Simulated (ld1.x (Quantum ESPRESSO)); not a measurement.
# A PAW potential for cadmium, from input to tests, part 2 of 2

Task: generate the file, and judge it by its errors in other configurations, its logarithmic derivatives, its ghosts and its cutoff.

ld1.x (Quantum ESPRESSO) 7.5; PBE, scalar-relativistic. Earlier steps stand in the parts before.

## Step 3: Configuration tests

Input file Cd.test.in:

```
 &input
   title='Cd', zed=48., rel=1, dft='PBE', iswitch=2,
   config='[Kr] 4d10 5s1.75 5p0.25'
 /
 &test
   file_pseudo='Cd.UPF', nconf=8,
   configts(1)='4s2 4p6 4d10 5s1.75 5p0.25',
   configts(2)='4s2 4p6 4d10 5s2 5p0',
   configts(3)='4s2 4p6 4d10 5s1 5p0',
   configts(4)='4s2 4p6 4d10 5s0 5p0',
   configts(5)='4s2 4p6 4d9 5s2 5p1',
   configts(6)='4s2 4p6 4d10 5s0 5p1',
   configts(7)='4s2 4p6 4d10 5s1 5p1',
   configts(8)='4s2 4p6 4d10 5s0 5p2'
 /
```

Launch:

```sh
$ ld1.x < Cd.test.in > Cd.test.out
```

Cd.test.out, the pseudopotential blocks:

```text
     ---------------------- Testing the pseudopotential ----------------------

     Cd
     scalar relativistic calculation

     atomic number is 48.00   valence charge is 20.00
     dft =SLA  PW   PBX  PBC   lsd =0 sic =0 latt =0  beta=0.20 tr2=1.0E-14
     mesh =1239 r(mesh) =  99.86297 xmin = -7.00 dx = 0.01250

     n l     nl             e AE (Ry)        e PS (Ry)    De AE-PS (Ry)
     1 0     4S   1( 2.00)       -7.82444       -7.82435       -0.00008
     2 1     4P   1( 6.00)       -4.96179       -4.96168       -0.00012
     3 2     4D   1(10.00)       -0.90116       -0.90110       -0.00007
     2 0     5S   1( 1.75)       -0.44209       -0.44207       -0.00002
     3 1     5P   1( 0.25)       -0.10637       -0.10638        0.00001

     eps = 8.2E-15  iter = 11

     Etot =  -11189.230616 Ry,   -5594.615308 Ha, -152237.238040 eV
     Etotps =  -606.026998 Ry,    -303.013499 Ha,   -8245.417357 eV

     Ekin =     444.425850 Ry,     222.212925 Ha,    6046.721725 eV
     Encl =   -1032.364593 Ry,    -516.182297 Ha,  -14046.035845 eV
     Ehrt =     290.475578 Ry,     145.237789 Ha,    3952.121571 eV
     Ecxc =    -308.563832 Ry,    -154.281916 Ha,   -4198.224808 eV
     (Ecc =      -1.057366 Ry,      -0.528683 Ha,     -14.386197 eV)

     ---------------------- End of pseudopotential test ----------------------

     ---------------------- Testing the pseudopotential ----------------------

     Cd
     scalar relativistic calculation

     atomic number is 48.00   valence charge is 20.00
     dft =SLA  PW   PBX  PBC   lsd =0 sic =0 latt =0  beta=0.20 tr2=1.0E-14
     mesh =1239 r(mesh) =  99.86297 xmin = -7.00 dx = 0.01250

     n l     nl             e AE (Ry)        e PS (Ry)    De AE-PS (Ry)
     1 0     4S   1( 2.00)       -7.78479       -7.78482        0.00003
     2 1     4P   1( 6.00)       -4.92199       -4.92188       -0.00011
     3 2     4D   1(10.00)       -0.86235       -0.86230       -0.00005
     2 0     5S   1( 2.00)       -0.41595       -0.41592       -0.00002
     3 1     5P   1( 0.00)       -0.08698       -0.08703        0.00004

     eps = 6.7E-15  iter = 18

     Etot =  -11189.313619 Ry,   -5594.656809 Ha, -152238.367353 eV
     Etotps =  -606.110004 Ry,    -303.055002 Ha,   -8246.546716 eV
     dEtot_ae =      -0.083003 Ry
     dEtot_ps =      -0.083006 Ry,   Delta E=       0.000003 Ry

     Ekin =     444.402130 Ry,     222.201065 Ha,    6046.399002 eV
     Encl =   -1033.157887 Ry,    -516.578943 Ha,  -14056.829153 eV
     Ehrt =     291.246299 Ry,     145.623149 Ha,    3962.607762 eV
     Ecxc =    -308.600546 Ry,    -154.300273 Ha,   -4198.724326 eV
     (Ecc =      -1.057366 Ry,      -0.528683 Ha,     -14.386197 eV)

     ---------------------- End of pseudopotential test ----------------------

     ---------------------- Testing the pseudopotential ----------------------

     Cd
     scalar relativistic calculation

     atomic number is 48.00   valence charge is 20.00
     dft =SLA  PW   PBX  PBC   lsd =0 sic =0 latt =0  beta=0.20 tr2=1.0E-14
     mesh =1239 r(mesh) =  99.86297 xmin = -7.00 dx = 0.01250

     n l     nl             e AE (Ry)        e PS (Ry)    De AE-PS (Ry)
     1 0     4S   1( 2.00)       -8.43427       -8.43411       -0.00016
     2 1     4P   1( 6.00)       -5.57265       -5.57242       -0.00023
     3 2     4D   1(10.00)       -1.50745       -1.50737       -0.00009
     2 0     5S   1( 1.00)       -0.95974       -0.95975        0.00001
     3 1     5P   1( 0.00)       -0.54202       -0.54214        0.00012

     eps = 4.4E-15  iter = 17

     Etot =  -11188.632128 Ry,   -5594.316064 Ha, -152229.095197 eV
     Etotps =  -605.428400 Ry,    -302.714200 Ha,   -8237.273020 eV
     dEtot_ae =       0.598488 Ry
     dEtot_ps =       0.598598 Ry,   Delta E=      -0.000110 Ry

     Ekin =     443.779174 Ry,     221.889587 Ha,    6037.923254 eV
     Encl =   -1019.676282 Ry,    -509.838141 Ha,  -13873.402571 eV
     Ehrt =     278.655827 Ry,     139.327913 Ha,    3791.305666 eV
     Ecxc =    -308.187119 Ry,    -154.093560 Ha,   -4193.099368 eV
     (Ecc =      -1.057366 Ry,      -0.528683 Ha,     -14.386197 eV)

     ---------------------- End of pseudopotential test ----------------------

     ---------------------- Testing the pseudopotential ----------------------

     Cd
     scalar relativistic calculation

     atomic number is 48.00   valence charge is 20.00
     dft =SLA  PW   PBX  PBC   lsd =0 sic =0 latt =0  beta=0.20 tr2=1.0E-14
     mesh =1239 r(mesh) =  99.86297 xmin = -7.00 dx = 0.01250

     n l     nl             e AE (Ry)        e PS (Ry)    De AE-PS (Ry)
     1 0     4S   1( 2.00)       -9.17447       -9.17403       -0.00044
     2 1     4P   1( 6.00)       -6.31349       -6.31305       -0.00044
     3 2     4D   1(10.00)       -2.23756       -2.23738       -0.00018
     2 0     5S   1( 0.00)       -1.56658       -1.56664        0.00006
     3 1     5P   1( 0.00)       -1.07267       -1.07304        0.00037

     eps = 9.7E-15  iter = 12

     Etot =  -11187.373385 Ry,   -5593.686692 Ha, -152211.969123 eV
     Etotps =  -604.169403 Ry,    -302.084701 Ha,   -8220.143487 eV
     dEtot_ae =       1.857231 Ry
     dEtot_ps =       1.857595 Ry,   Delta E=      -0.000364 Ry

     Ekin =     442.514285 Ry,     221.257142 Ha,    6020.713559 eV
     Encl =   -1003.951817 Ry,    -501.975909 Ha,  -13659.460335 eV
     Ehrt =     264.999591 Ry,     132.499796 Ha,    3605.503113 eV
     Ecxc =    -307.731461 Ry,    -153.865731 Ha,   -4186.899824 eV
     (Ecc =      -1.057366 Ry,      -0.528683 Ha,     -14.386197 eV)

     ---------------------- End of pseudopotential test ----------------------

     ---------------------- Testing the pseudopotential ----------------------

     Cd
     scalar relativistic calculation

     atomic number is 48.00   valence charge is 20.00
     dft =SLA  PW   PBX  PBC   lsd =0 sic =0 latt =0  beta=0.20 tr2=1.0E-14
     mesh =1239 r(mesh) =  99.86297 xmin = -7.00 dx = 0.01250

     n l     nl             e AE (Ry)        e PS (Ry)    De AE-PS (Ry)
     1 0     4S   1( 2.00)       -8.26695       -8.26723        0.00028
     2 1     4P   1( 6.00)       -5.38927       -5.38983        0.00055
     3 2     4D   1( 9.00)       -1.26867       -1.26866       -0.00001
     2 0     5S   1( 2.00)       -0.58792       -0.58767       -0.00025
     3 1     5P   1( 1.00)       -0.18563       -0.18556       -0.00008

     eps = 5.2E-16  iter = 25

     Etot =  -11188.384156 Ry,   -5594.192078 Ha, -152225.721371 eV
     Etotps =  -605.180441 Ry,    -302.590220 Ha,   -8233.899359 eV
     dEtot_ae =       0.846460 Ry
     dEtot_ps =       0.846557 Ry,   Delta E=      -0.000098 Ry

     Ekin =     443.683000 Ry,     221.841500 Ha,    6036.614743 eV
     Encl =   -1023.952185 Ry,    -511.976093 Ha,  -13931.579204 eV
     Ehrt =     283.002053 Ry,     141.501026 Ha,    3850.439080 eV
     Ecxc =    -307.913308 Ry,    -153.956654 Ha,   -4189.373978 eV
     (Ecc =      -1.057366 Ry,      -0.528683 Ha,     -14.386197 eV)

     ---------------------- End of pseudopotential test ----------------------

     ---------------------- Testing the pseudopotential ----------------------

     Cd
     scalar relativistic calculation

     atomic number is 48.00   valence charge is 20.00
     dft =SLA  PW   PBX  PBC   lsd =0 sic =0 latt =0  beta=0.20 tr2=1.0E-14
     mesh =1239 r(mesh) =  99.86297 xmin = -7.00 dx = 0.01250

     n l     nl             e AE (Ry)        e PS (Ry)    De AE-PS (Ry)
     1 0     4S   1( 2.00)       -8.55449       -8.55279       -0.00170
     2 1     4P   1( 6.00)       -5.69302       -5.69191       -0.00111
     3 2     4D   1(10.00)       -1.62258       -1.62188       -0.00070
     2 0     5S   1( 0.00)       -1.03381       -1.03360       -0.00020
     3 1     5P   1( 1.00)       -0.60173       -0.60161       -0.00012

     eps = 6.8E-15  iter = 34

     Etot =  -11188.207411 Ry,   -5594.103706 Ha, -152223.316637 eV
     Etotps =  -605.003659 Ry,    -302.501829 Ha,   -8231.494119 eV
     dEtot_ae =       1.023204 Ry
     dEtot_ps =       1.023339 Ry,   Delta E=      -0.000135 Ry

     Ekin =     443.980385 Ry,     221.990193 Ha,    6040.660875 eV
     Encl =   -1017.353507 Ry,    -508.676753 Ha,  -13841.799609 eV
     Ehrt =     276.445893 Ry,     138.222947 Ha,    3761.237991 eV
     Ecxc =    -308.076431 Ry,    -154.038215 Ha,   -4191.593376 eV
     (Ecc =      -1.057366 Ry,      -0.528683 Ha,     -14.386197 eV)

     ---------------------- End of pseudopotential test ----------------------

     ---------------------- Testing the pseudopotential ----------------------

     Cd
     scalar relativistic calculation

     atomic number is 48.00   valence charge is 20.00
     dft =SLA  PW   PBX  PBC   lsd =0 sic =0 latt =0  beta=0.20 tr2=1.0E-14
     mesh =1239 r(mesh) =  99.86297 xmin = -7.00 dx = 0.01250

     n l     nl             e AE (Ry)        e PS (Ry)    De AE-PS (Ry)
     1 0     4S   1( 2.00)       -7.93034       -7.92983       -0.00051
     2 1     4P   1( 6.00)       -5.06808       -5.06793       -0.00015
     3 2     4D   1(10.00)       -1.00419       -1.00412       -0.00007
     2 0     5S   1( 1.00)       -0.50918       -0.50922        0.00004
     3 1     5P   1( 1.00)       -0.15257       -0.15251       -0.00006

     eps = 1.0E-14  iter = 22

     Etot =  -11188.970706 Ry,   -5594.485353 Ha, -152233.701793 eV
     Etotps =  -605.767017 Ry,    -302.883508 Ha,   -8241.880132 eV
     dEtot_ae =       0.259909 Ry
     dEtot_ps =       0.259981 Ry,   Delta E=      -0.000072 Ry

     Ekin =     444.518718 Ry,     222.259359 Ha,    6047.985267 eV
     Encl =   -1030.256200 Ry,    -515.128100 Ha,  -14017.349702 eV
     Ehrt =     288.440838 Ry,     144.220419 Ha,    3924.437524 eV
     Ecxc =    -308.470372 Ry,    -154.235186 Ha,   -4196.953220 eV
     (Ecc =      -1.057366 Ry,      -0.528683 Ha,     -14.386197 eV)

     ---------------------- End of pseudopotential test ----------------------

     ---------------------- Testing the pseudopotential ----------------------

     Cd
     scalar relativistic calculation

     atomic number is 48.00   valence charge is 20.00
     dft =SLA  PW   PBX  PBC   lsd =0 sic =0 latt =0  beta=0.20 tr2=1.0E-14
     mesh =1239 r(mesh) =  99.86297 xmin = -7.00 dx = 0.01250

     n l     nl             e AE (Ry)        e PS (Ry)    De AE-PS (Ry)
     1 0     4S   1( 2.00)       -8.05360       -8.05164       -0.00196
     2 1     4P   1( 6.00)       -5.19170       -5.19069       -0.00100
     3 2     4D   1(10.00)       -1.12300       -1.12240       -0.00059
     2 0     5S   1( 0.00)       -0.58278       -0.58265       -0.00013
     3 1     5P   1( 2.00)       -0.20444       -0.20433       -0.00012

     eps = 9.1E-15  iter = 17

     Etot =  -11188.602876 Ry,   -5594.301438 Ha, -152228.697212 eV
     Etotps =  -605.399046 Ry,    -302.699523 Ha,   -8236.873642 eV
     dEtot_ae =       0.627739 Ry
     dEtot_ps =       0.627951 Ry,   Delta E=      -0.000212 Ry

     Ekin =     444.597736 Ry,     222.298868 Ha,    6049.060356 eV
     Encl =   -1027.752714 Ry,    -513.876357 Ha,  -13983.288029 eV
     Ehrt =     286.126702 Ry,     143.063351 Ha,    3892.952103 eV
     Ecxc =    -308.370770 Ry,    -154.185385 Ha,   -4195.598071 eV
     (Ecc =      -1.057366 Ry,      -0.528683 Ha,     -14.386197 eV)

     ---------------------- End of pseudopotential test ----------------------
```

Excitation and ionisation energies from 4s2 4p6 4d10 5s1.75 5p0.25, with the error of the potential.

| valence configuration | charge | ΔE all-electron (eV) | error AE − PS (meV) |
| --- | --- | --- | --- |
| 4s2 4p6 4d10 5s2 5p0 | 0 | -1.129 | 0.0 |
| 4s2 4p6 4d10 5s1 5p0 | +1 | 8.143 | -1.5 |
| 4s2 4p6 4d10 5s0 5p0 | +2 | 25.269 | -5.0 |
| 4s2 4p6 4d9 5s2 5p1 | 0 | 11.517 | -1.3 |
| 4s2 4p6 4d10 5s0 5p1 | +1 | 13.921 | -1.8 |
| 4s2 4p6 4d10 5s1 5p1 | 0 | 3.536 | -1.0 |
| 4s2 4p6 4d10 5s0 5p2 | 0 | 8.541 | -2.9 |

## Step 4: Scattering by logarithmic derivatives

Taken from the files of the generation run. The phase is arctan(r·u′/u) with u = r·R, unwrapped, with energies in Ry. A pole is an energy at which the radial function vanishes at the test radius. The pseudo phase is shifted by a multiple of π to meet the all-electron one at the reference energy. Levels narrower than the energy grid can be missing from the poles. Left out: s, where the overlap operator is not positive , so their phases aren't trusted. The last column is the largest difference on the grid between −1 and +1 Ry.

| channel | radius (bohr) | reference (Ry) | poles AE | poles PS | window around the reference with phases within 0.05 rad (Ry) | largest difference near zero (rad) |
| --- | --- | --- | --- | --- | --- | --- |
| p | 2.11 | -0.11 | -4.85 | -4.85, 4.41 | below 1.4 | 0.013 |
| d | 2.11 | -0.90 | -0.40 | -0.40 | the whole range | 0.000 |

Phases (rad) along the scan:

```csv
E (Ry),p AE,p PS,d AE,d PS
-10.00,1.411,1.410,1.421,1.421
-9.52,1.406,1.405,1.417,1.417
-9.04,1.400,1.399,1.413,1.413
-8.56,1.394,1.393,1.408,1.408
-8.08,1.387,1.386,1.403,1.403
-7.60,1.379,1.378,1.398,1.398
-7.12,1.368,1.367,1.392,1.392
-6.64,1.355,1.353,1.385,1.385
-6.16,1.334,1.333,1.377,1.377
-5.68,1.292,1.291,1.369,1.369
-5.20,1.027,1.024,1.358,1.358
-4.72,-1.654,-1.655,1.346,1.346
-4.24,-1.747,-1.748,1.332,1.332
-3.76,-1.782,-1.784,1.313,1.313
-3.28,-1.810,-1.811,1.289,1.289
-2.80,-1.837,-1.838,1.254,1.254
-2.32,-1.867,-1.868,1.196,1.196
-1.84,-1.903,-1.905,1.075,1.075
-1.36,-1.951,-1.952,0.610,0.610
-0.88,-2.016,-2.017,-1.151,-1.150
-0.40,-2.114,-2.114,-1.569,-1.569
0.08,-2.273,-2.273,-1.695,-1.695
0.56,-2.562,-2.567,-1.771,-1.771
1.04,-3.079,-3.107,-1.836,-1.837
1.52,-3.696,-3.750,-1.907,-1.908
2.00,-4.100,-4.158,-2.000,-2.001
2.48,-4.318,-4.374,-2.140,-2.140
2.96,-4.444,-4.502,-2.384,-2.382
3.44,-4.526,-4.589,-2.847,-2.837
3.92,-4.583,-4.654,-3.515,-3.495
4.40,-4.625,-4.711,-4.005,-3.987
4.88,-4.659,-4.766,-4.262,-4.248
```

## Step 5: Cutoff and ghost test in a Bessel basis

A separate test, outside the generator: the pseudo-atom's Hamiltonian at the reference potential is diagonalised in spherical Bessel functions j_l(qr) that vanish at 20 bohr, with q² up to the cutoff.

No cutoffs are read. The overlap operator is not positive in s (lowest eigenvalue -1.273), so the test is not defined there. The ghost test is not conclusive.

## Step 6: Summary of results

The summary covers parts 1 to 2.

```
                                                quantity                               value
                                                 cutoffs                      not determined
                                            bound ghosts                      not determined
                            largest test error (AE − PS)  -5.0 meV, for 4s2 4p6 4d10 5s0 5p0
largest phase difference near zero energy, channels read                           0.013 rad
         lowest eigenvalue of the overlap (Bessel basis)                          -1.273 (s)
               density cutoff estimated by the generator                              268 Ry
```

The overlap operator is not positive definite in s, so a plane-wave run would break down once the basis is large enough. By total energies transferability is very good: the largest error is 5.0 meV on 25.3 eV, for 4s2 4p6 4d10 5s0 5p0. No cutoffs are read. Ghosts could not be judged. Near zero energy the phases of the channels with partial waves that could be evaluated agree within 0.013 rad. These are tests on the free atom; a crystal test is still owed.

The run behind this took 1.9 s on one thread of Arm Neoverse V2. The machine was shared with other jobs.
